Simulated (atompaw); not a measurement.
**A PAW (atompaw) potential for As, from input to tests**

Task: generate the file, and judge it by its logarithmic derivatives, its ghosts and its cutoff.

The numbers are computed with atompaw 4.2.0.5 (PBEsol, scalar-relativistic, spin-unpolarised reference atom).

### Step 1. The atom and the settings

Typed settings, in words:

```json
{
  "element": "arsenic (As, Z = 33)",
  "type": "PAW",
  "frozen core": "[Ar]",
  "valence charge": "15",
  "reference configuration": "3d10 4s2 4p3",
  "partial waves": "4s (bound): rc 2.35 bohr; 4s channel at -0.75 Ry: rc 2.35 bohr; 4p (bound): rc 2.35 bohr; 4p channel at 0.25 Ry: rc 2.35 bohr; 3d (bound): rc 0.75 bohr; 3d channel at -2.5 Ry: rc 0.75 bohr",
  "local potential": "troulliermartins scheme with l = 3 at 1 Ry, radius 1.90 bohr",
  "core correction": "smooth core density matched at 1.85 bohr",
  "augmentation charge": "besselshape compensation charge, radius 1.95 bohr; PAW radius 2.35 bohr; waves and projectors: custom rrkj vanderbiltortho"
}
```

### Step 2. Generating the potential

File As.input:

```
As 33
GGA-PBESOL scalarrelativistic loggrid 1500 logderivrange -5 5 251
4 4 3 0 0 0
4 1 3
0 0 0
c
c
c
v
c
c
v
v
2
2.35 1.95 1.90 1.85
y
-0.75
n
y
0.25
n
y
-2.5
n
custom rrkj vanderbiltortho besselshape
3 1 troulliermartins
2.35
2.35
2.35
2.35
0.75
0.75
PWSCFOUT
UPFDX 0.0125d0 UPFXMIN -7.d0 UPFZMESH 33.d0
END
```

On the command line:

```
$ atompaw < As.input > As.log
```

The output, the file As (summary file):

```text
 Completed calculations for As (AE)

 Exchange-correlation type: GGA, Perdew-Burke-Ernzerhof modified (PBEsol)

 Radial integration grid is logarithmic 
 r0 =   2.5579037E-04 h =   8.4410822E-03   n =      1500 rmax =   8.0000000E+01

 Scalar relativistic calculation

 AEatom converged in  45 iterations
   nz     =  33.00
   delta  =       2.118969498530E-15

 All Electron Orbital energies:         
  n  l      occupancy      energy
  1  0      2.0000000E+00 -8.6067294E+02
  2  0      2.0000000E+00 -1.0918668E+02
  3  0      2.0000000E+00 -1.3957821E+01
  4  0      2.0000000E+00 -1.0659701E+00
  2  1      6.0000000E+00 -9.5768371E+01
  3  1      6.0000000E+00 -9.8096178E+00
  4  1      3.0000000E+00 -3.8193963E-01
  3  2      1.0000000E+01 -2.9871918E+00

 Total energy
   Total                    :    -4518.41331192197322

 ---
 Completed calculations for As (SC)

 Exchange-correlation type: GGA, Perdew-Burke-Ernzerhof modified (PBEsol)

 Radial integration grid is logarithmic 
 r0 =   2.5579037E-04 h =   8.4410822E-03   n =      1500 rmax =   8.0000000E+01

 Scalar relativistic calculation

 SCatom converged in   2 iterations
   nz     =  33.00
   delta  =       2.475427444513E-17

 Valence Electron Orbital energies:         
  n  l      occupancy      energy
   4  0      2.0000000E+00 -1.0659701E+00
   4  1      3.0000000E+00 -3.8193963E-01
   3  2      1.0000000E+01 -2.9871918E+00

 Total energy
   Total                    :    -4518.41331192189318
   Valence                  :     -353.25728351337716

 PAW parameters: 
       lmax =            2
         rc =    2.3678693742213652     
        irc =         1083
   rc_shape =    1.9499866293751995     
    rc_vloc =    1.9012202276975163     
    rc_core =    1.8536732446462088     
   Vloc: Norm-conserving Troullier-Martins with l= 3;e=   1.0000E+00
   Projector type: RRKJ pseudization + Vanderbilt ortho.
   Bessel compensation charge shape zeroed at   1.9500E+00

 Number of basis functions     6
 No.   n  nodes  l      Energy         Cp coeff         Occ
  1    4    3    0   -0.1065970E+01  0.5257321E+03  0.2000000E+01
  2  999    4    0   -0.7500000E+00  0.8650910E+02  0.0000000E+00
  3    4    2    1   -0.3819396E+00  0.3623372E+03  0.3000000E+01
  4  999    3    1    0.2500000E+00  0.4768446E+02  0.0000000E+00
  5    3    0    2   -0.2987192E+01  0.4304205E+03  0.1000000E+02
  6  999    1    2   -0.2500000E+01  0.1138937E+04  0.0000000E+00

 Eigenvalues of overlap operator (in the basis of projectors):
    1        7.40799377E-02
    2        3.39764842E-01
    3        2.61787216E+00
    4        1.52117138E+02
    5        2.40793106E+02
    6        1.47058707E+04

 Orbital leakage outside PAW augmentation regions
   orb  is_core?  %out_of_sphere
   1 0    T           0.00
   2 0    T           0.00
   3 0    T           0.00
   4 0    F          24.24
   2 1    T           0.00
   3 1    T           0.00
   4 1    F          49.66
   3 2    F           0.15

 Summary of PAW energies
   Total valence energy     :   -353.25729598831231
   Smooth energy            :    138.95313020908293
   One center               :   -492.21042619739524
   Smooth kinetic           :    190.66963547380470
   Vloc energy              :    -37.04403452065874
   Smooth exch-corr         :    -20.83728269023879
   One-center xc            :   -143.12320983806310
```

It took 10 s on 1 thread of Intel Xeon at 2.70GHz, shared host.

Partial waves on a coarse radial grid (AE all-electron, PS pseudo):

```csv
r (bohr),4s AE,4s PS
0.090,0.1481,0.0987
0.181,0.1760,0.1971
0.271,-0.0975,0.2915
0.362,-0.3144,0.3828
0.452,-0.3774,0.4677
0.542,-0.3172,0.5462
0.633,-0.1830,0.6180
0.723,-0.0195,0.6810
0.813,0.1472,0.7353
0.904,0.3031,0.7812
0.994,0.4370,0.8174
1.085,0.5488,0.8450
1.175,0.6363,0.8634
1.265,0.7022,0.8735
1.356,0.7494,0.8759
1.446,0.7794,0.8712
1.537,0.7953,0.8602
1.627,0.7992,0.8438
1.717,0.7934,0.8229
1.808,0.7795,0.7980
1.898,0.7597,0.7705
1.988,0.7352,0.7409
2.079,0.7069,0.7094
2.169,0.6765,0.6773
2.260,0.6441,0.6443
2.350,0.6113,0.6113
```

### Step 3. Does it scatter like the atom?

Taken from the files of the generation run. The phase is arctan(r·u′/u) with u = r·R, unwrapped, with energies in Ry. A pole is an energy at which the radial function vanishes at the test radius. The pseudo phase is shifted by a multiple of π to meet the all-electron one at the reference energy. Levels narrower than the energy grid can be missing from the poles. The last column is the largest difference on the grid between −1 and +1 Ry.

| channel | radius (bohr) | reference (Ry) | poles AE | poles PS | window around the reference with phases within 0.05 rad (Ry) | largest difference near zero (rad) |
| --- | --- | --- | --- | --- | --- | --- |
| s | 2.37 | -1.07 | 0.07 | 0.07, 2.69 | below 1.9 | 0.004 |
| p | 2.37 | -0.38 | 1.36 | 1.35 | below 3.8 | 0.000 |
| d | 2.37 | -2.99 | -2.96, 3.62 | -2.96, 3.67 | the whole range | 0.012 |

Phases (rad) along the scan:

```csv
E (Ry),d AE,d PS,s AE,s PS
-5.00,1.382,1.382,1.348,1.347
-4.52,1.371,1.371,1.331,1.330
-4.04,1.358,1.358,1.308,1.307
-3.56,1.339,1.339,1.276,1.276
-3.08,1.231,1.231,1.230,1.229
-2.60,-1.801,-1.801,1.152,1.151
-2.12,-1.835,-1.835,0.990,0.990
-1.64,-1.869,-1.869,0.494,0.494
-1.16,-1.913,-1.913,-0.791,-0.791
-0.68,-1.976,-1.976,-1.337,-1.337
-0.20,-2.080,-2.080,-1.514,-1.514
0.28,-2.280,-2.278,-1.606,-1.607
0.76,-2.752,-2.745,-1.670,-1.673
1.24,-3.643,-3.629,-1.726,-1.734
1.72,-4.219,-4.210,-1.785,-1.814
2.20,-4.460,-4.453,-1.858,-2.049
2.68,-4.582,-4.577,-1.964,-4.707
3.16,-4.659,-4.653,-2.152,-4.950
3.64,-4.715,-4.709,-2.560,-5.110
4.12,-4.762,-4.754,-3.376,-5.371
4.60,-4.806,-4.796,-4.022,-5.962
```

### Step 4. Cutoff and ghost test in a Bessel basis

This step uses the generator's waves and projectors in a separate script. Basis: spherical Bessel functions vanishing at 20 bohr, q² up to the cutoff; potential fixed at the reference.

All-electron valence levels (Ry): 4s -1.0660, 4p -0.3819, 3d -2.9872. The lowest levels of each channel (Ry) by cutoff; the last column sums, over occupied levels, occupation times the distance from the level at 400 Ry. A positive value at high cutoff is not a bound level.

```csv
cutoff (Ry),s #1,p #1,d #1,f #1,Σ f·Δε (mRy)
8,-1.0656,-0.3764,0.0606,0.1129,30494.4
15,-1.0660,-0.3819,0.0589,0.1129,30460.3
25,-1.0660,-0.3820,0.0527,0.1129,30398.0
40,-1.0660,-0.3820,-0.1527,0.1129,28343.5
55,-1.0660,-0.3820,-0.6373,0.1129,23498.1
90,-1.0660,-0.3820,-2.1088,0.1129,8782.6
120,-1.0660,-0.3820,-2.7512,0.1129,2359.0
180,-1.0660,-0.3820,-2.9822,0.1129,48.6
260,-1.0660,-0.3820,-2.9856,0.1129,14.9
300,-1.0660,-0.3820,-2.9868,0.1129,3.2
400,-1.0660,-0.3820,-2.9871,0.1129,0.0
```

The sum stays within 10 mRy from 300 Ry and within 1 mRy only somewhere over 300 Ry. The sum leaves out empty levels, which can need more. Ghost test: no level below the all-electron spectrum of its channel (s, p, d, f tested).

### Step 5. Outcome

| quantity | value |
| --- | --- |
| cutoffs for 10 and 1 mRy, occupied levels | 300 Ry and over 300 Ry |
| bound ghosts | none found |
| largest phase difference near zero energy, channels read | 0.012 rad |
| lowest eigenvalue of the overlap (Bessel basis) | 0.319 (s) |
| share of valence orbitals outside the PAW sphere | 4s 24 %, 4p 50 %, 3d 0 % |
| UPF file | written |

**Reading.** By its cutoff, 300 Ry for the looser tolerance, it is very hard. The tighter tolerance needs over 300 Ry, and converged work needs a cutoff nearer that. The slowest occupied level is 3d: taken alone it needs 300 Ry to come within 1 mRy, against 12 Ry for 4p. It is free of bound ghosts as far as tested. Near zero energy the phases of the channels with partial waves agree within 0.012 rad. All of this concerns the isolated atom, not yet a solid.
